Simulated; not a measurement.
# CaNi3: candidate structures, part 4 of 4

2 trial structures of CaNi3 are relaxed, then compared.

DFT PBE, scalar-relativistic, plane waves, PAW. The steps go on from the part before.

**7. The relaxation (candidate B)**

input.yaml reads:

```yaml
crystal:
  lattice:
    - [3.8393187819, 0.0, 0.0]
    - [0.0, 3.8393187819, 0.0]
    - [0.0, 0.0, 3.8393187819]
  atoms:
    - { symbol: Ca, position: [0.0, 0.0, 0.0] }
    - { symbol: Ni, position: [0.0, 0.5, 0.5], spin: 0.44 }
    - { symbol: Ni, position: [0.5, 0.0, 0.5], spin: 0.44 }
    - { symbol: Ni, position: [0.5, 0.5, 0.0], spin: 0.44 }
basis:
  ecutwfc: 420
kpoints:
  mp_grid: { grid: [12, 12, 12] }
hamiltonian:
  xc: pbe
scf:
  occupations: { method: gaussian, width: 0.1 }
output:
  forces: true
  stress: true
  eigenvalues: true
  populations: true
magnetization:
  spin_polarized: true
relax:
  adjacent_minimum: "off"
  f_tol: 0.01
  max_steps: 80
  cell: { stress_tol: 0.05 }
```

Started as:

```sh
> dft run input.yaml --threads 1 --pin off --max-ram 2560MiB --backend cpu --events-out ev --progress --plain --runs-dir out
```

The log of the run:

```text
Warning: RAYON_NUM_THREADS=1 ignored (pool sized by the plan → 1); use --threads N
Engine: dft, x86_64-unknown-linux-gnu
Pseudopotentials: kind: paw
Pseudopotential: Ca, paw, valence charge 10, recommended cutoff 420 eV (normal), Ca.paw
Pseudopotential: Ni, paw, valence charge 18, recommended cutoff 420 eV (normal), Ni.paw
Functional definition: PBE
  parameter kappa = 0.804
  parameter beta = 0.06672455060314922
  exchange = pbe_x(kappa = kappa, mu = beta*pi^2/3)
  correlation = pbe_c(beta = beta)
Crystal: 4 atoms, lattice volume = 56.593 Å³
Basis set: ecut = 420 eV, 1141 PW (Γ), exchange–correlation on 54×54×54 points (8 copies of the dense FFT grid, shifted against one another)
Bands: 40, of which v1, the nominal top of the filled ones, is band 32 counted from 1 (31 counted from 0)
Symmetry: 48 space group operations
Space group: Pm-3m (ITA 221), of the structure as read, at distance tolerance 3.8e-5 Å
Magnetic group: BNS 221.92 (UNI 1594), of the structure as read, at distance tolerance 3.8e-5 Å
k-points: 84 of 1728
Non-local potential: Ca, projectors of the file, l = 0: 3, l = 1: 2, l = 2: 2
Non-local potential: Ni, projectors of the file, l = 0: 3, l = 1: 2, l = 2: 3, l = 3: 1
PAW form: soft (Blöchl's): semilocal exchange-correlation on the pseudo side does not see the compensation charge
PAW one-centre angular grid: Ca, 110 points (default); XC on 64 Gauss nodes
PAW one-centre angular grid: Ni, 590 points (default); XC on 64 Gauss nodes
Initial density: superposition of atomic densities (chi_scale 0.1, normalization cell, long waves kept (reshape's long-wave potential 0.00 eV rms))
Starting moments: Σ|m| = 1.32 μB on 3 of 4 sites
Initial wavefunctions: pseudopotential atomic-orbital guess
Functional: x = pbe(κ = 0.804, μ = 0.2195149727645171), c = pbe(β = 0.06672455060314922)
SCF iter   1: F=—  HF=-19336.167797 eV  |F-HF|=—  |Δ(HF+E_count)|=         —  Δρ=9.60e-2 (↑7.42e-2 ↓9.60e-2)  dr2=1.44e1  dr2_m=7.19e-2  M=1.313 μB ∫|m|=1.551 μB  β_m=0.30  ethr=3.10e-3  ⟨swp⟩=8.2  Hψ=30553  notcnv=0
Mixer restart at iter 1: flushing history
preconditioner: auto → Kerker (q_TF=auto, 2.785 Å⁻¹)  [metal: Δε(μ)=0.007 eV  Ē_g=8.129 eV  σ=0.100 eV  W_gap=0.04  n_scr=18 (ndim 8)  ℏωp=30.4 eV  f_vac=0.000  D(μ)=7.72/eV (n_scr^D=122)]
spin=Collinear: Kerker preconditioning applied to the charge; magnetization (m = ρ↑ − ρ↓) channel mixes plain (no charge-response kernel on spin).
SCF iter   2: F=—  HF=-19332.070508 eV  |F-HF|=—  |Δ(HF+E_count)|=    4.10e0  Δρ=3.28e-2 (↑3.28e-2 ↓2.33e-2)  dr2=9.85e-1  dr2_m=9.10e-2  M=1.418 μB ∫|m|=1.617 μB  β_m=0.29  ethr=3.10e-3  ⟨swp⟩=3.0  Hψ=14300  notcnv=0  defer=441
SCF iter   3: F=—  HF=-19332.927404 eV  |F-HF|=—  |Δ(HF+E_count)|=   8.57e-1  Δρ=2.28e-2 (↑2.28e-2 ↓1.72e-2)  dr2=5.28e-1  dr2_m=5.38e-2  M=1.403 μB ∫|m|=1.628 μB  β_m=0.64  ethr=1.54e-3  ⟨swp⟩=2.5  Hψ=10983  notcnv=0  defer=436
SCF iter   4: F=—  HF=-19335.006215 eV  |F-HF|=—  |Δ(HF+E_count)|=    2.08e0  Δρ=2.97e-2 (↑2.25e-2 ↓2.97e-2)  dr2=1.02e0  dr2_m=8.72e-3  M=1.214 μB ∫|m|=1.533 μB  β_m=0.82  ethr=8.24e-4  ⟨swp⟩=2.7  Hψ=10630  notcnv=0  defer=437
SCF iter   5: F=—  HF=-19335.260400 eV  |F-HF|=—  |Δ(HF+E_count)|=   2.54e-1  Δρ=8.25e-3 (↑6.36e-3 ↓8.25e-3)  dr2=1.09e-1  dr2_m=1.10e-3  M=1.118 μB ∫|m|=1.412 μB  β_m=0.87  ethr=8.24e-4  ⟨swp⟩=2.0  Hψ=10632  notcnv=0  defer=446
SCF iter   6: F=—  HF=-19335.290973 eV  |F-HF|=—  |Δ(HF+E_count)|=         —  Δρ=3.33e-3 (↑2.94e-3 ↓3.33e-3)  dr2=2.21e-2  dr2_m=1.53e-4  M=1.098 μB ∫|m|=1.376 μB  β_m=0.87  ethr=1.70e-4  ⟨swp⟩=2.0  Hψ=9403  notcnv=0  defer=448
Mixer restart at iter 6: flushing history
SCF iter   7: F=—  HF=-19335.306281 eV  |F-HF|=—  |Δ(HF+E_count)|=   1.53e-2  Δρ=4.96e-3 (↑4.37e-3 ↓4.96e-3)  dr2=2.10e-2  dr2_m=7.45e-5  M=1.108 μB ∫|m|=1.387 μB  β_m=0.45  ethr=3.46e-5  ⟨swp⟩=2.0  Hψ=12476  notcnv=0  defer=448
SCF iter   8: F=—  HF=-19335.297005 eV  |F-HF|=—  |Δ(HF+E_count)|=   9.28e-3  Δρ=9.01e-4 (↑9.01e-4 ↓7.99e-4)  dr2=1.54e-3  dr2_m=2.14e-5  M=1.098 μB ∫|m|=1.375 μB  β_m=0.75  ethr=3.27e-5  ⟨swp⟩=2.0  Hψ=10651  notcnv=0  defer=446
SCF iter   9: F=—  HF=-19335.296489 eV  |F-HF|=—  |Δ(HF+E_count)|=   5.16e-4  Δρ=8.31e-4 (↑8.31e-4 ↓7.01e-4)  dr2=7.26e-4  dr2_m=3.50e-6  M=1.092 μB ∫|m|=1.367 μB  β_m=0.88  ethr=2.41e-6  ⟨swp⟩=2.0  Hψ=9845  notcnv=0  defer=444
SCF iter  10: F=—  HF=-19335.296924 eV  |F-HF|=—  |Δ(HF+E_count)|=   4.36e-4  Δρ=4.85e-4 (↑2.36e-4 ↓4.85e-4)  dr2=1.55e-4  dr2_m=9.36e-6  M=1.096 μB ∫|m|=1.371 μB  β_m=0.94  ethr=1.13e-6  ⟨swp⟩=2.0  Hψ=9072  notcnv=0  defer=444
SCF iter  11: F=—  HF=-19335.296902 eV  |F-HF|=—  |Δ(HF+E_count)|=   2.18e-5  Δρ=4.71e-5 (↑4.36e-5 ↓4.71e-5)  dr2=3.15e-6  dr2_m=7.49e-9  M=1.095 μB ∫|m|=1.371 μB  β_m=0.97  ethr=2.41e-7  ⟨swp⟩=2.0  Hψ=8880  notcnv=0  defer=445
SCF iter  12: F=—  HF=-19335.296901 eV  |F-HF|=—  |Δ(HF+E_count)|=   1.19e-6  Δρ=1.21e-5 (↑1.21e-5 ↓6.74e-6)  dr2=1.24e-7  dr2_m=7.82e-9  M=1.095 μB ∫|m|=1.371 μB  β_m=0.98  ethr=4.93e-9  ⟨swp⟩=2.0  Hψ=10105  notcnv=0  defer=445
SCF iter  13: F=—  HF=-19335.296901 eV  |F-HF|=—  |Δ(HF+E_count)|=   9.88e-9  Δρ=9.16e-6 (↑1.78e-6 ↓9.16e-6)  dr2=4.56e-8  dr2_m=8.23e-9  M=1.095 μB ∫|m|=1.371 μB  β_m=0.99  ethr=1.93e-10  ⟨swp⟩=2.1  Hψ=10932  notcnv=0  defer=445
SCF iter  14: F=—  HF=-19335.296901 eV  |F-HF|=—  |Δ(HF+E_count)|=   3.42e-9  Δρ=1.74e-6 (↑6.79e-7 ↓1.74e-6)  dr2=2.28e-9  dr2_m=1.63e-10  M=1.095 μB ∫|m|=1.371 μB  β_m=0.95  ethr=7.13e-11  ⟨swp⟩=2.1  Hψ=8430  notcnv=0  defer=445
SCF iter  15: F=-19335.296901 eV  HF=-19335.296901 eV  |F-HF|=7.35e-10  |Δ(HF+E_count)|=  1.13e-10  Δρ=1.03e-6 (↑4.01e-7 ↓1.03e-6)  dr2=8.59e-10  dr2_m=5.74e-11  M=1.095 μB ∫|m|=1.371 μB  ethr=3.56e-12  ⟨swp⟩=7.4  Hψ=25164  notcnv=0
SCF 1 converged in 15 iterations: F = -19335.296901 eV  dr2 = 8.59e-10
relax step   1: F+E_penalty+E_count = -19335.29690123 eV  Δ(F+E_penalty+E_count) = +0.000e0 eV  max|allowed force component| = 5.259e-29 eV/Å  Δτ_max = 0.0000 Å  P = +1.290 GPa  Ω = 56.593 Å³  (15 SCF iters, dr2 threshold 1.00e-7 eV, accepted)
[... 16 lines left out ...]
relax step   2: F+E_penalty+E_count = -19335.29963988 eV  Δ(F+E_penalty+E_count) = -2.739e-3 eV  max|allowed force component| = 7.889e-29 eV/Å  Δτ_max = 0.0000 Å  P = +0.296 GPa  Ω = 57.172 Å³  energy of the carried Pulay correction = -1.083e-4 eV  (9 SCF iters, dr2 threshold 4.00e-7 eV, accepted)
[... 12 lines left out ...]
relax step   3: F+E_penalty+E_count = -19335.29977087 eV  Δ(F+E_penalty+E_count) = -1.310e-4 eV  max|allowed force component| = 1.893e-29 eV/Å  Δτ_max = 0.0000 Å  P = +0.007 GPa  Ω = 57.347 Å³  energy of the carried Pulay correction = -1.408e-4 eV  (8 SCF iters, dr2 threshold 2.19e-7 eV, accepted)
[... 15 lines left out ...]
relax step   4: F+E_penalty+E_count = -19335.29990230 eV  Δ(F+E_penalty+E_count) = -1.314e-4 eV  max|allowed force component| = 2.275e-29 eV/Å  Δτ_max = 0.0000 Å  P = +0.003 GPa  Ω = 57.347 Å³  stress off target by 2.57e-3 GPa  SCF on the basis re-selected at this cell (its energy is not comparable with the rows above)  (10 SCF iters)
basis re-selected at this cell: Δ(F+E_penalty+E_count) = -1.314e-4 eV, ΔP = -0.005 GPa vs the last step (what re-selecting the basis moved, of the pressure what is left beyond the Pulay correction that the steps carried, after the strain that the cell walked since its last selection, with what the two solves' SCF thresholds leave and, on support functions, any second-order correction that the steps lacked; it is no measure of the basis error at this ecutwfc). This SCF's stress stands 2.57e-3 GPa from its target on what of the cell is left free (relax.cell.stress_tol is 5.00e-2 GPa) and its largest allowed force component is 2.27e-29 eV/Å (relax.f_tol is 1.00e-2 eV/Å): within both
SCF converged after 10 iterations
Magnetization: 1.1007 μB (32.5504 up, 31.4496 down)
Absolute magnetization: 1.3821 μB (∫|ρ↑−ρ↓|, with the PAW one-centre terms)
Spin contamination: 0.0208 ħ² per cell (⟨S²⟩ above its minimum at these occupations)
Per-site moments (μB) at R_I (Å): [(-0.02799192800384647, 1.12480723945504), (0.4070726588624847, 1.12480723945504), (0.4070726588624858, 1.12480723945504), (0.4070726588624857, 1.12480723945504)]
Free energy (F): -19335.299902 eV
Harris-Foulkes:  -19335.299902 eV  (|F-HF|=3.64e-12)
Internal energy: -19335.280135 eV  (E = F + TS)
E sigma→0 (E₀):  -19335.290019 eV
Entropy (-TS):   -0.019767 eV (-4.942 meV/atom)
Fermi energy:    13.589317 eV
--- Per-component energies (eV) ---
  E_band       = -1128.047070
  E_kinetic    = 1133.421170
  E_local      = -12587.136846  (includes V_loc(G=0)·N_el)
  E_nonlocal   = 1986.396623
  E_hartree    = 5252.530045
  E_xc         = -390.025750
  E_vxc        = -496.984264  (∫ρ·V_xc dr)
  E_paw        = -5762.854788  (= ΣΔE_a)
  E_vpaw       = -1668.805098  (= ΣTr[D̂ρ^β])
  E_aug_tail   = 0.001580  (compensation charges beyond the density's cutoff)
  E_ewald      = -8967.612169
  E_smearing   = -0.019767  (= −TS)
  E_closure    = -0.000000  (closes the sum)
  Σ components = -19335.299902   (vs F -19335.299902, Δ=0.00e0)
--- Forces (eV/Å), atoms counted from 1 ---
  atom   1  Ca    -0.00000000     0.00000000    -0.00000000
  atom   2  Ni     0.00000000     0.00000000     0.00000000
  atom   3  Ni    -0.00000000    -0.00000000     0.00000000
  atom   4  Ni     0.00000000    -0.00000000     0.00000000
  max |Σ_I F_I| component: 3.52e-29 eV/Å
--- Stress (GPa, compression-positive) ---
        0.002568       0.000000      -0.000000
        0.000000       0.002568      -0.000000
       -0.000000      -0.000000       0.002568
  P = ⅓ Tr σ = 0.0026 GPa (0.026 kbar)
--- Band table (eV; the first three rows and the last of 168) ---
  k-point 0 ↑: bands = ["-89.2007", "-89.1914", "-89.1914", "-49.6698", "-49.6698", "-49.6698", "-49.5624", "-49.5624", "-49.5624", "-49.5621", "-49.5621", "-49.5621", "-25.3885", "-6.5257", "-6.5257", "-6.5257", "6.9109", "10.4788", "10.4788", "10.7900", "10.9554", "10.9554", "10.9554", "12.3994", "12.3994", "12.3994", "13.0385", "13.0385", "13.2649", "13.3280", "13.3280", "13.3280", "16.7799", "16.7799", "16.7799", "17.1256", "17.1256", "20.1681", "20.1681", "20.1681"]
[... 3 lines left out ...]
--- Relaxed structure (3 steps of the walk, 3 accepted, 1 SCFs on fresh bases) ---
  F+E_penalty+E_count = -19335.29990230 eV   max|allowed force component| = 2.275e-29 eV/Å   (the final SCF, on the basis selected at the relaxed cell)
  cell:  # Å, volume = 57.3466 Å³
    - [3.856285219618809, -9.30866139787164e-34, -9.62964972193618e-35]
    - [-9.30866139787164e-34, 3.856285219618809, 0.0]
    - [-9.62964972193618e-35, 0.0, 3.856285219618809]
  atoms:
    - { symbol: Ca, position: [2.0901385263322333e-36, -1.5512746876985148e-37, -5.225346316605229e-37] }
    - { symbol: Ni, position: [2.0901385265375374e-36, 0.5, 0.5] }
    - { symbol: Ni, position: [0.5, -6.776621005444285e-37, 0.5] }
    - { symbol: Ni, position: [0.5, 0.5, -7.838019474061926e-37] }
--- Löwdin populations: 4 sites ---
  site symbol       q [e]    m [muB]
     0     Ca      8.7846     0.0187
     1     Ni     18.0341     0.3942
     2     Ni     18.0341     0.3942
     3     Ni     18.0341     0.3942
  spilling = 0.017393 (of n_electrons = 64.000000)
```

Run time: 96 s. Hardware: 1 thread of Intel Xeon Platinum 8488C (Sapphire Rapids), shared host; peak memory 0.59 GiB.

Relaxation path:

| step | energy from step 1 (eV/cell) | largest force component (eV/Å) | pressure (GPa) | volume (Å³) |
| --- | --- | --- | --- | --- |
| 1 | 0.0000 | 0.0000 | 1.29 | 56.59 |
| 2 | -0.0027 | 0.0000 | 0.30 | 57.17 |
| 3 | -0.0029 | 0.0000 | 0.01 | 57.35 |
| 4 | -0.0030 | 0.0000 | 0.00 | 57.35 |

Step 1 is the start. Step 4 repeats the geometry before it on a plane-wave basis chosen anew for that cell, so its energy need not be comparable with the rows above.

|  | before | after | change |
| --- | --- | --- | --- |
| a (Å) | 3.839 | 3.856 | +0.4 % |
| b (Å) | 3.839 | 3.856 | +0.4 % |
| c (Å) | 3.839 | 3.856 | +0.4 % |
| volume (Å³/atom) | 14.15 | 14.34 | +1.3 % |
| shortest distance (Å) | 2.715 | 2.727 | +0.4 % |
| space group (0.01 Å) | Pm-3m | Pm-3m | same |

The run keeps the 48 symmetry operations of the start, so it could not have lowered the symmetry.

By site:

| atom | moment in the atom's sphere (μB) | Löwdin electrons |
| --- | --- | --- |
| Ca1 | -0.03 | 8.78 |
| Ni2 | 0.41 | 18.03 |
| Ni3 | 0.41 | 18.03 |
| Ni4 | 0.41 | 18.03 |

The Löwdin counts miss 1.11 of the 64 electrons, which the atomic orbitals do not span, so they are no charges.

**8. What came out**

The summary covers parts 1 to 4.

Formation energies count from the elements, computed with the same settings in runs not shown here.

```
candidate                               start  space group at the end  atoms  volume (Å³/atom)  energy above the lowest (meV/atom)  gap on the mesh (eV)  formation energy (eV/atom)  largest moment (μB)
        B  Cu3Au (L1_2) type (Pm-3m, No. 221)                   Pm-3m      4             14.34                                 0.0                  0.00                      +0.183                 0.41
        A           A15 type (Pm-3n, No. 223)                   Pm-3n      8             14.93                               161.5                  0.00                      +0.345                 0.44
```

B (Pm-3m) is lowest, 161 meV/atom under A. The ranking holds among these candidates alone. The lowest formation energy here, +0.18 eV/atom, is positive, so the elements lie lower than the structures tried; another structure of the compound can lie lower.
